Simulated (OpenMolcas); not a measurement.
# A workflow on Al

We compute a series of 9 runs (ROHF/def2-SVP, CASSCF(3,4)/def2-SVP, CASPT2(3,4)/def2-SVP, CASPT2[IPEA 0](3,4)/def2-SVP, SC-NEVPT2(3,4)/def2-SVP, PC-NEVPT2(3,4)/def2-SVP, MC-PDFT[tPBE](3,4)/def2-SVP, MC-PDFT[ftPBE](3,4)/def2-SVP, and more) of Al. 

Program for the calculation: OpenMolcas 26.06.

88 further runs of the same task are left out: 88 set aside as unsound or not needed.

## (1) The energy at ROHF/def2-SVP (run 1)

Input file coord.xyz:

```xyz
1

Al     0.000000     0.000000     0.000000
```

Input file step1.inp:

```
* Al Hartree-Fock
&GATEWAY
BasLib
$CurrDir
Coord
coord.xyz
Basis
def2-SVP
Group
NoSym
&SEWARD
&SCF
UHF
Spin
2
PrOrbitals
0
&RASSCF
FileOrb
$Project.UnaOrb
Spin
2
Nactel
1 0 0
Inactive
6
Ras2
1
OutOrbitals
Canonical
OrbListing
Nothing
```

The basis set def2-SVP is read from a file made from the Basis Set Exchange's data (not shown).

On the command line:

```bash
$ export MOLCAS_MEM=1860
$ pymolcas step1.inp > step1.log
```

The log of the run:

```text
--- Start Module: gateway ---
[...]
--- Stop Module: gateway /rc=_RC_ALL_IS_WELL_ ---
[...]
      Basis functions           18
[...]
--- Start Module: scf ---
[...]
       Convergence after   8 Iterations
[...]
::    Total SCF energy                               -241.7893366379
[...]
      Total spin, S                                     0.5040268417
[...]
--- Stop Module: scf /rc=_RC_ALL_IS_WELL_ ---
--- Start Module: rasscf ---
[...]
      Number of active orbitals                  1
[...]
      Spin quantum number                      0.5
[...]
      Active orbitals                            1
[...]
      Number of CSFs                             1
[...]
      Number of root(s) required                 1
[...]
      Convergence after  7 iterations
[...]
      printout of CI-coefficients larger than  0.05 for root  1
      energy=    -241.786889
      conf/sym  1     Coeff  Weight
             1  u   1.00000 1.00000
      Natural orbitals and occupation numbers for root  1
      sym 1:   1.000000
      ************************************************************************************************************************
      *                                                    Final results                                                     *
[...]
::    RASSCF root number  1 Total energy:   -241.78688950
[...]
      Total electronic charge=   13.000000
      Total            charge=   -0.000000
[...]
      Dipole Moment (debye):
      Origin of the operator (angstrom)=    0.0000    0.0000    0.0000
                   X= -6.0154E-14               Y=  2.2601E-14               Z= -2.3919E-13           Total=  2.4767E-13
      Quadrupole Moment (debye*angstrom):
[...]
--- Stop Module: rasscf /rc=_RC_ALL_IS_WELL_ ---
[...]
```

Wall time 2.8 s (1 thread of Intel Xeon Platinum 8259CL at 2.50GHz (Skylake/Cascade Lake), shared host); peak memory 0.37 GiB.

## (2) The Al atom: a single-point energy at CASSCF(3,4)/def2-SVP (run 2)

coord.xyz is that of step 1.

Input file step2.input:

```
&GATEWAY
 BASLIB
 $CurrDir
 COORD
 coord.xyz
 BASIS
 def2-SVP
 GROUP
 NoSym

&SEWARD

&RASSCF
 FILEORB
 $CurrDir/step1.RasOrb
 SPIN
 2
 NACTEL
 3 0 0
 INACTIVE
 5
 RAS2
 4
 ORBLISTING
 Nothing
```

The basis set def2-SVP is read from a file made from the Basis Set Exchange's data (not shown).

Run the same way, it converges to -241.81034 Eh (log not shown).

Runs 3 to 7 aren't shown in full; the table further down has their settings and results.

## (3) The Al atom: the energy at MC-PDFT[ftPBE](3,4)/def2-SVP (run 8)

coord.xyz is that of step 2.

Input file step8.inp:

```
* Al MC-PDFT
&GATEWAY
BasLib = $CurrDir
Coord = coord.xyz
Basis = def2-SVP
Group = NoSym
&SEWARD
&RASSCF
FileOrb = $CurrDir/step2.RasOrb
Spin = 2
Nactel = 3 0 0
Inactive = 5
Ras2 = 4
OrbListing = Nothing
&MCPDFT
KSDFT = FT:PBE
```

The basis set def2-SVP is read from a file made from the Basis Set Exchange's data (not shown).

Run the same way, it converges to -242.19596 Eh (log not shown).

## (4) The Al atom: a single-point energy at MRCI(3,4)/def2-SVP (run 9)

coord.xyz is that of step 3.

Input file step9.input:

```
&GATEWAY
 BasLib
 $CurrDir
 Coord
 coord.xyz
 Basis
 def2-SVP
 Group
 NoSym

&SEWARD

&RASSCF
 FileOrb
 $CurrDir/step2.RasOrb
 Spin
 2
 Nactel
 3 0 0
 Inactive
 5
 Ras2
 4
 OrbListing
 Nothing

&MOTRA
 LumOrb
 Frozen
 5

&GUGA
 Electrons
 3
 Spin
 2
 Inactive
 0
 Active
 4
 CIAll
 1

&MRCI
 SDCI
```

The basis set def2-SVP is read from a file made from the Basis Set Exchange's data (not shown).

Run the same way, it converges to -241.83361 Eh (log not shown).

## (5) All runs side by side

```tsv
run	level	active rule	inactive	energy (Eh)	dipole moment (D) of the reference	wall time
1	ROHF/def2-SVP	–	–	-241.786890	0.00	2.8 s
2	CASSCF(3,4)/def2-SVP	full valence	5	-241.810336	0.00	2.2 s
3	CASPT2(3,4)/def2-SVP	full valence	5	-241.825461	0.00	2.4 s
4	CASPT2[IPEA 0](3,4)/def2-SVP	full valence	5	-241.828508	0.00	3.6 s
5	SC-NEVPT2(3,4)/def2-SVP	full valence	5	-241.826938	0.00	2.4 s
6	PC-NEVPT2(3,4)/def2-SVP	full valence	5	-241.826990	0.00	2.4 s
7	MC-PDFT[tPBE](3,4)/def2-SVP	full valence	5	-242.138678	0.00	2.5 s
8	MC-PDFT[ftPBE](3,4)/def2-SVP	full valence	5	-242.195956	0.00	2.5 s
9	MRCI(3,4)/def2-SVP	full valence	5	-241.833608	0.00	3 s
```

## (6) What came out

| quantity | value |
| --- | --- |
| Al atom, run 9: total energy | -241.83361 Eh |
| Al atom, run 9: dipole moment (CASSCF density) | 0.00 D |

**Reading.** Below the ROHF energy at the same shape and in the same basis (def2-SVP): CASSCF(3,4) -23.4 mEh; CASPT2(3,4) -38.6 mEh; CASPT2[IPEA 0](3,4) -41.6 mEh; SC-NEVPT2(3,4) -40.0 mEh; PC-NEVPT2(3,4) -40.1 mEh; MRCI(3,4) -46.7 mEh. All runs together took 24 s, the longest 3.6 s.
